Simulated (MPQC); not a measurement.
**ClGeH (SMILES [Cl][GeH]): levels of theory compared**

Aim: a comparison of 5 runs (HF/def2-SVP, HF/pcseg-2, B3LYP/cc-pVDZ, BLYP/def2-SVP, PBE0/def2-SVP) of ClGeH. 

Program for the calculation: MPQC 2.3.1.

## 1. The structure to begin with

The species is ClGeH (3 atoms), typed as a singlet with charge 0. As SMILES, `[Cl][GeH]`. Geometry: a GFN2-xTB relaxation, a rough one for these elements and not checked as a minimum.

Bond lengths: Cl1–Ge2 2.130 Å, Ge2–H3 1.668 Å. Angles: Cl1–Ge2–H3 95.1°.

## 2. Energy and forces at HF/def2-SVP (run 1)

run.in

```
molecule<Molecule>: (
    symmetry = c1
    unit = bohr
    { atoms geometry } = {
        Cl [ 2.24438992  -1.64139721   1.03547543 ]
        Ge [ -1.24377994  -0.73285469  -0.75417080 ]
        H  [ -1.00060998   2.37425190  -0.28130463 ]
    }
)
basis<GaussianBasisSet>: (
    name = "def2-SVP"
    molecule = $:molecule
    basisdir = "."
    puream = yes
)
mpqc: (
    checkpoint = no
    savestate = no
    restart = no
    do_energy = yes
    do_gradient = yes
    optimize = no
    mole<CLHF>: (
        molecule = $:molecule
        basis = $:basis
        total_charge = 0
        memory = 1000000000
        print_evals = yes
        maxiter = 120
        value_accuracy = 1e-08
        guess_wavefunction<CLHF>: (
            molecule = $:molecule
            total_charge = 0
            memory = 1000000000
            value_accuracy = 1e-3
            basis<GaussianBasisSet>: (
                name = "STO-3G"
                molecule = $:molecule
            )
        )
    )
)
```

The basis set def2-SVP is read from a file made from the Basis Set Exchange's data (not shown).

On the command line:

```sh
mpqc run.in > run.out
```

What it wrote:

```text
MPQC: Massively Parallel Quantum Chemistry
                                   Version 2.3.1

  Using IntegralV3 by default for molecular integrals evaluation

      CLSCF::init: total charge = 0

      docc = [ 25 ]
      nbasis = 28

  CLSCF::init: total charge = 0

  docc = [ 25 ]
  nbasis = 55

  Molecular formula HClGe

[... 14 lines left out ...]
  nuclear repulsion energy =  148.5181794757
[... 22 lines left out ...]
      iter     5 energy = -2506.9068546447 delta = 3.87238e-03
[... 20 lines left out ...]
  iter     5 energy = -2535.0494926296 delta = 1.34940e-03
[... 5 lines left out ...]
  iter    11 energy = -2535.0495291445 delta = 1.22268e-06
[... 24 lines left out ...]
  Gradient of the MolecularEnergy:
[... 70 lines left out ...]
  input:                      0.01 0.01
```

It took 2.5 s on 1 thread of Arm Neoverse V1, shared host; peak memory 0.13 GiB.

## 3. Energy and forces at HF/pcseg-2 (run 2)

run.in

```
molecule<Molecule>: (
  symmetry = c1
  unit = bohr
  { atoms geometry } = {
    Cl [ 2.24438992    -1.64139721     1.03547543 ]
    Ge [ -1.24377994    -0.73285469    -0.75417080 ]
    H  [ -1.00060998     2.37425190    -0.28130463 ]
  }
)
basis<GaussianBasisSet>: (
  name = "pcseg-2"
  molecule = $:molecule
  basisdir = "."
  puream = yes
)
mpqc: (
  checkpoint = no
  savestate = no
  restart = no
  do_energy = yes
  do_gradient = yes
  optimize = no
  mole<CLHF>: (
    molecule = $:molecule
    basis = $:basis
    total_charge = 0
    memory = 1000000000
    print_evals = yes
    maxiter = 120
    value_accuracy = 1e-08
    guess_wavefunction<ExtendedHuckelWfn>: (
      molecule = $:molecule
      total_charge = 0
      multiplicity = 1
      basis<GaussianBasisSet>: (
        name = "STO-3G"
        molecule = $:molecule
      )
    )
  )
)
```

The basis set pcseg-2 is read from a file made from the Basis Set Exchange's data (not shown).

On the command line:

```sh
mpqc -o run.out run.in
```

What it wrote:

```text
MPQC: Massively Parallel Quantum Chemistry
                                   Version 2.3.1

  Using IntegralV3 by default for molecular integrals evaluation

  CLSCF::init: total charge = 0

  docc = [ 25 ]
  nbasis = 91

  Molecular formula HClGe

  The following keywords in "run.in" were ignored:
    mpqc:mole:guess_wavefunction:multiplicity

[... 14 lines left out ...]
  nuclear repulsion energy =  148.5181794757
[... 25 lines left out ...]
  iter     5 energy = -2535.4789224708 delta = 8.95521e-03
[... 4 lines left out ...]
  iter    10 energy = -2535.4865030790 delta = 5.23716e-05
[... 4 lines left out ...]
  iter    15 energy = -2535.4865032818 delta = 1.69561e-07
[... 23 lines left out ...]
  Gradient of the MolecularEnergy:
[... 63 lines left out ...]
  input:                       0.01  0.01
```

It took 27 s on 1 thread of Arm Neoverse V1, shared host; peak memory 0.49 GiB.

Runs 3 to 4 aren't shown in full; the table further down has their settings and results.

## 4. Energy and forces at PBE0/def2-SVP (run 5)

job.in

```
% emacs should use -*- KeyVal -*- mode
molecule<Molecule>: (
   symmetry = c1
   unit = angstrom
   { atoms geometry } = {
      Cl [ 1.187680      -0.868590       0.547950 ]
      Ge [ -0.658180      -0.387810      -0.399090 ]
      H  [ -0.529500       1.256400      -0.148860 ]
   }
)
basis<GaussianBasisSet>: (
   name = "def2-SVP"
   molecule = $:molecule
   basisdir = "."
   puream = yes
)
mpqc: (
   checkpoint = no
   savestate = no
   restart = no
   do_energy = yes
   do_gradient = yes
   optimize = no
   mole<CLKS>: (
      molecule = $:molecule
      basis = $:basis
      total_charge = 0
      memory = 1000000000
      print_evals = yes
      maxiter = 120
      value_accuracy = 1e-08
      functional<SumDenFunctional>: (
         a0 = 0.25
         coefs = [ 0.75 1 ]
         funcs: [ <PBEXFunctional>: () <PBECFunctional>: () ]
      )
      integrator<RadialAngularIntegrator>: ( grid = xfine )
      guess_wavefunction<CLHF>: (
         molecule = $:molecule
         total_charge = 0
         memory = 1000000000
         value_accuracy = 1e-3
         basis<GaussianBasisSet>: (
            name = "STO-3G"
            molecule = $:molecule
         )
      )
   )
)
```

The basis set def2-SVP is read from a file made from the Basis Set Exchange's data (not shown).

On the command line:

```sh
mpqc job.in > job.out
```

What it wrote:

```text
MPQC: Massively Parallel Quantum Chemistry
                                   Version 2.3.1

  Using IntegralV3 by default for molecular integrals evaluation

      CLSCF::init: total charge = 0

      docc = [ 25 ]
      nbasis = 28

  CLSCF::init: total charge = 0

  docc = [ 25 ]
  nbasis = 55

  Molecular formula HClGe

[... 35 lines left out ...]
      iter     3 energy = -2506.9034804763 delta = 3.36088e-02
[... 26 lines left out ...]
  Integrated electron density error = 0.000611470110
[... 8 lines left out ...]
  iter     7 energy = -2536.9891374776 delta = 4.96567e-04
[... 4 lines left out ...]
  Integrated electron density error = -0.000001374852
[... 1 line left out ...]
  Integrated electron density error = -0.000001374852
[... 1 line left out ...]
  Integrated electron density error = -0.000001374854
[... 1 line left out ...]
  Integrated electron density error = -0.000001374851
[... 1 line left out ...]
  Integrated electron density error = -0.000001374851
[... 16 lines left out ...]
  Integrated electron density error = -0.000001376012
[... 6 lines left out ...]
  Gradient of the MolecularEnergy:
[... 82 lines left out ...]
  input:                       0.01  0.01
```

It took 19 s on 1 thread of Arm Neoverse V1, shared host; peak memory 0.14 GiB.

## 5. The series

| run | level | starting guess | integration grid | energy (Eh) | HOMO energy (eV) | LUMO energy (eV) | HOMO–LUMO gap (eV) | wall time |
| --- | --- | --- | --- | --- | --- | --- | --- | --- |
| 1 | HF/def2-SVP | STO-3G | – | -2535.049529 | -9.42 | 0.20 | 9.62 | 2.5 s |
| 2 | HF/pcseg-2 | huckel STO-3G | – | -2535.486503 | -9.50 | 0.00 | 9.50 | 27 s |
| 3 | B3LYP/cc-pVDZ | STO-3G | xfine | -2537.848687 | -6.81 | -3.16 | 3.65 | 47 s |
| 4 | BLYP/def2-SVP | STO-3G | xfine | -2537.460100 | -5.67 | -3.53 | 2.14 | 20 s |
| 5 | PBE0/def2-SVP | STO-3G | xfine | -2536.989091 | -6.96 | -2.91 | 4.05 | 19 s |

## 6. Results

| quantity | value |
| --- | --- |
| run 5: total energy | -2536.98909 Eh |
| run 5: HOMO energy | -6.96 eV |
| run 5: LUMO energy | -2.91 eV |
| run 5: HOMO–LUMO gap | 4.05 eV |
| run 5: largest force on an atom | 1.311 eV/Å |

The HOMO–LUMO gap runs from 2.14 eV (BLYP/def2-SVP) to 9.62 eV (HF/def2-SVP). Exact exchange widens orbital gaps. Totals of different functionals can't be ranked against each other. All runs together took 1.9 min, the longest 47 s.
